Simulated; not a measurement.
# Ga2Te2O: one candidate of a structure search, part 3 of 3

The task: take a trial cell of Ga2Te2O to zero force and stress.

DFT PBE, scalar-relativistic, plane waves, PAW.

## (5) Changing settings: ecutwfc 200 eV

Input file input.yaml:

```yaml
crystal:
  lattice:
    - [4.114995161, 0.0, 0.0]
    - [-2.0574975805, 3.5636903459, 0.0]
    - [0.0, 0.0, 7.3263509105]
  atoms:
    - { symbol: Ga, position: [0.6666666667, 0.3333333333, 0.3799580162] }
    - { symbol: Ga, position: [0.3333333333, 0.6666666667, 0.6200419838] }
    - { symbol: Te, position: [0.6666666667, 0.3333333333, 0.8003358273] }
    - { symbol: Te, position: [0.3333333333, 0.6666666667, 0.1996641727] }
    - { symbol: O, position: [0.0, 0.0, 0.0] }
basis:
  ecutwfc: "200 eV"
kpoints:
  mp_grid: { grid: [12, 12, 6] }
hamiltonian:
  xc: pbe
scf:
  occupations: { method: gaussian, width: 0.1 }
output:
  forces: true
  eigenvalues: true
  stress: true
```

On the command line:

```bash
dft run input.yaml --threads 1 --pin off --max-ram 2560MiB --backend cpu --events-out ev --progress --plain --runs-dir out
```

Output, cut to the lines that bear on the results:

```text
Warning: basis.ecutwfc = 200 eV is below the records' recommended 420 eV, and the density's cutoff is lower with it unless basis.ecutrho_ratio is high enough to keep the records' density cutoff: compare with a run at a higher cutoff
Warning: RAYON_NUM_THREADS=1 ignored (pool sized by the plan → 1); use --threads N
[...]
Pseudopotentials: kind: paw
Pseudopotential: Ga, paw, valence charge 13, recommended cutoff 420 eV (normal), Ga.paw
Pseudopotential: Te, paw, valence charge 16, recommended cutoff 420 eV (normal), Te.paw
[...]
Fermi energy:    9.343892 eV
[...]
--- Forces (eV/Å), atoms counted from 1 ---
  atom   1  Ga     0.00000000     0.00000000     0.12416578
  atom   2  Ga     0.00000000    -0.00000000    -0.12416578
  atom   3  Te     0.00000000    -0.00000000     0.39893666
  atom   4  Te    -0.00000000     0.00000000    -0.39893666
  atom   5  O      0.00000000     0.00000000     0.00000000
[...]
--- Stress (GPa, compression-positive) ---
        0.508698       0.000000      -0.000000
        0.000000       0.508698       0.000000
       -0.000000      -0.000000       0.067985
  P = ⅓ Tr σ = 0.3618 GPa (3.618 kbar)
--- Band table (eV; the first three rows and the last of 100) ---
[...]
```

Run time: 10 s. Hardware: 1 thread of Arm Neoverse V1, shared host; peak memory 0.39 GiB.

```csv
run,ending,energy change,pressure (GPa),gap (eV),force (eV/Å),cycles,time
step 4,converged,0,0.0,0.00,0.00,-,3.5 min
variant,converged,+7.59 eV/atom,0.4,0.00,0.40,9,10 s
```

Changing the cutoff moves the energy by +7.59 eV/atom, and the pressure goes from 0.0 to 0.4 GPa and the largest force goes from 0.00 to 0.40 eV/Å. The lower cutoff gives the higher energy: the smaller basis describes the state less well. The log warns that the cutoff is under what these potentials recommend, so the shift is basis error. The variant is not converged in its settings.

## (6) Outcome

The summary covers parts 1 to 3. Changes of volume or cell count from the first structure of part 1.

```
                                                              quantity                                                                       value
                                symmetry at the end (tolerance 0.05 Å)                                                 space group P-3m1 (No. 164)
                                                     conventional cell  a = 4.115 Å, b = 4.115 Å, c = 7.326 Å, α = 90.00°, β = 90.00°, γ = 120.00°
                                                                volume                                                               21.49 Å³/atom
energy over the elements (uncorrected; H, N, O, F and Cl as molecules)                                                               +0.04 eV/atom
                                                       gap on the mesh                                                                none (metal)
```

The space group P-3m1 (No. 164) is kept, and the volume per atom shrinks by 18.6 % from the first guess. The formation energy of this structure is too near zero to say whether it is bound against the elements. No finished test with a distortion of lower symmetry is shown, so the end may be a saddle point. The runs treat Te without spin-orbit coupling.
